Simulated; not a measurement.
# TaBe3: a trial structure relaxed, part 2 of 2

Where does TaBe3 go from the start given, A15 type (Pm-3n, No. 223)?

DFT PBE, scalar-relativistic, plane waves, PAW.

### 4 Full relaxation

input.yaml reads:

```yaml
crystal:
  lattice:
    - [4.511715907, 0.0, 0.0]
    - [0.0, 4.511715907, 0.0]
    - [0.0, 0.0, 4.511715907]
  atoms:
    - { symbol: Ta, position: [0.0, 0.0, 0.0] }
    - { symbol: Ta, position: [0.5, 0.5, 0.5] }
    - { symbol: Be, position: [0.0, 0.5, 0.25] }
    - { symbol: Be, position: [0.0, 0.5, 0.75] }
    - { symbol: Be, position: [0.25, 0.0, 0.5] }
    - { symbol: Be, position: [0.75, 0.0, 0.5] }
    - { symbol: Be, position: [0.5, 0.75, 0.0] }
    - { symbol: Be, position: [0.5, 0.25, 0.0] }
basis:
  ecutwfc: 420
kpoints:
  mp_grid: { grid: [8, 8, 8] }
hamiltonian:
  xc: pbe
scf:
  occupations: { method: gaussian, width: 0.1 }
output:
  forces: true
  stress: true
  eigenvalues: true
relax:
  adjacent_minimum: "off"
  f_tol: 0.01
  max_steps: 80
  cell: { stress_tol: 0.05 }
```

Started as:

```bash
> dft run input.yaml --threads 1 --pin off --max-ram 2560MiB --backend cpu --events-out ev --progress --plain --runs-dir out
```

Output (excerpt; [...] marks lines left out):

```text
Warning: RAYON_NUM_THREADS=1 ignored (pool sized by the plan → 1); use --threads N
[...]
Pseudopotentials: kind: paw
Pseudopotential: Ta, paw, valence charge 13, recommended cutoff 420 eV (normal), Ta.paw
Pseudopotential: Be, paw, valence charge 2, recommended cutoff 420 eV (normal), Be.paw
Functional definition: PBE
[...]
Crystal: 8 atoms, lattice volume = 91.839 Å³
Basis set: ecut = 420 eV, 1791 PW (Γ), exchange–correlation on 64×64×64 points (8 copies of the dense FFT grid, shifted against one another)
Bands: 27, of which v1, the nominal top of the filled ones, is band 19 counted from 1 (18 counted from 0)
Symmetry: 48 space group operations
Space group: Pm-3n (ITA 223), of the structure as read, at distance tolerance 4.5e-5 Å
k-points: 35 of 512
[...]
SCF iter   1: F=—  HF=-20417.009919 eV  |F-HF|=—  |Δ(HF+E_count)|=         —  Δρ=9.18e-3  dr2=1.54e-1  ethr=1.77e-3  ⟨swp⟩=6.9  Hψ=4941  notcnv=0  defer=2
[...]
[... band rows left out ...]
[...]
--- Relaxed structure (3 steps of the walk, 3 accepted, 1 SCFs on fresh bases) ---
  F+E_penalty+E_count = -20416.97135428 eV   max|allowed force component| = 4.481e-17 eV/Å   (the final SCF, on the basis selected at the relaxed cell)
  cell:  # Å, volume = 91.7161 Å³
    - [4.50970910590784, 8.024708101613482e-35, 4.814824860968089e-35]
    - [6.419766481290786e-35, 4.50970910590784, 1.2037062152420223e-35]
    - [3.209883240645393e-35, 1.2037062152420223e-35, 4.50970910590784]
  atoms:
    - { symbol: Ta, position: [2.4861412470294097e-35, 1.447922270290616e-35, 3.168198441710753e-36] }
    - { symbol: Ta, position: [0.5, 0.5, 0.5] }
    - { symbol: Be, position: [-1.3334137822041133e-35, 0.5, 0.25] }
    - { symbol: Be, position: [-1.333413782204113e-35, 0.5, 0.7500000000000001] }
    - { symbol: Be, position: [0.25, 1.3589903842075075e-35, 0.5] }
    - { symbol: Be, position: [0.7500000000000001, 4.6967152337641855e-36, 0.5] }
    - { symbol: Be, position: [0.5, 0.7500000000000001, -5.7249901666001324e-36] }
    - { symbol: Be, position: [0.5, 0.25, 4.502176732957386e-36] }
```

Wall time 22 s (1 thread of Arm Neoverse V2, shared host); peak memory 0.37 GiB.

Relaxation path:

| step | E - E(step 1) (eV/cell) | largest force component (eV/Å) | pressure (GPa) | volume (Å³) |
| --- | --- | --- | --- | --- |
| 1 | 0.0000 | 0.0000 | -0.17 | 91.84 |
| 2 | -0.0001 | 0.0000 | 0.07 | 91.67 |
| 3 | -0.0001 | 0.0000 | 0.00 | 91.72 |
| 4 | -0.0001 | 0.0000 | 0.00 | 91.72 |

Step 1 is the start. Step 4 repeats the geometry before it on a plane-wave basis chosen anew for that cell, so its energy need not be comparable with the rows above.

|  | before | after | change |
| --- | --- | --- | --- |
| a (Å) | 4.512 | 4.510 | 0.0 % |
| b (Å) | 4.512 | 4.510 | 0.0 % |
| c (Å) | 4.512 | 4.510 | 0.0 % |
| volume (Å³/atom) | 11.48 | 11.46 | -0.1 % |
| shortest distance (Å) | 2.256 | 2.255 | 0.0 % |
| space group (0.01 Å) | Pm-3n | Pm-3n | same |

Forces and stress were held to the start's 48 operations: a distortion of lower symmetry was not tested.

### 5 Results

The summary covers parts 1 to 2. Changes of volume or cell count from the first structure of part 1.

Formation energies count from the elements, computed with the same settings in runs not shown here.

```
                          quantity                                                                      value
                              cell  a = 4.510 Å, b = 4.510 Å, c = 4.510 Å, α = 90.00°, β = 90.00°, γ = 90.00°
                       space group                                                            Pm-3n (No. 223)
                            volume                                                              11.46 Å³/atom
                   gap on the mesh                                                               none (metal)
formation energy from the elements                                                             +0.516 eV/atom
```

What this shows: The space group stayed Pm-3n, and from the first guess the volume went from 10.61 to 11.46 Å³/atom. The formation energy of +0.52 eV/atom is positive, so the elements lie lower than this structure; another structure of the compound can lie lower. Spin-orbit coupling is left out for Ta.
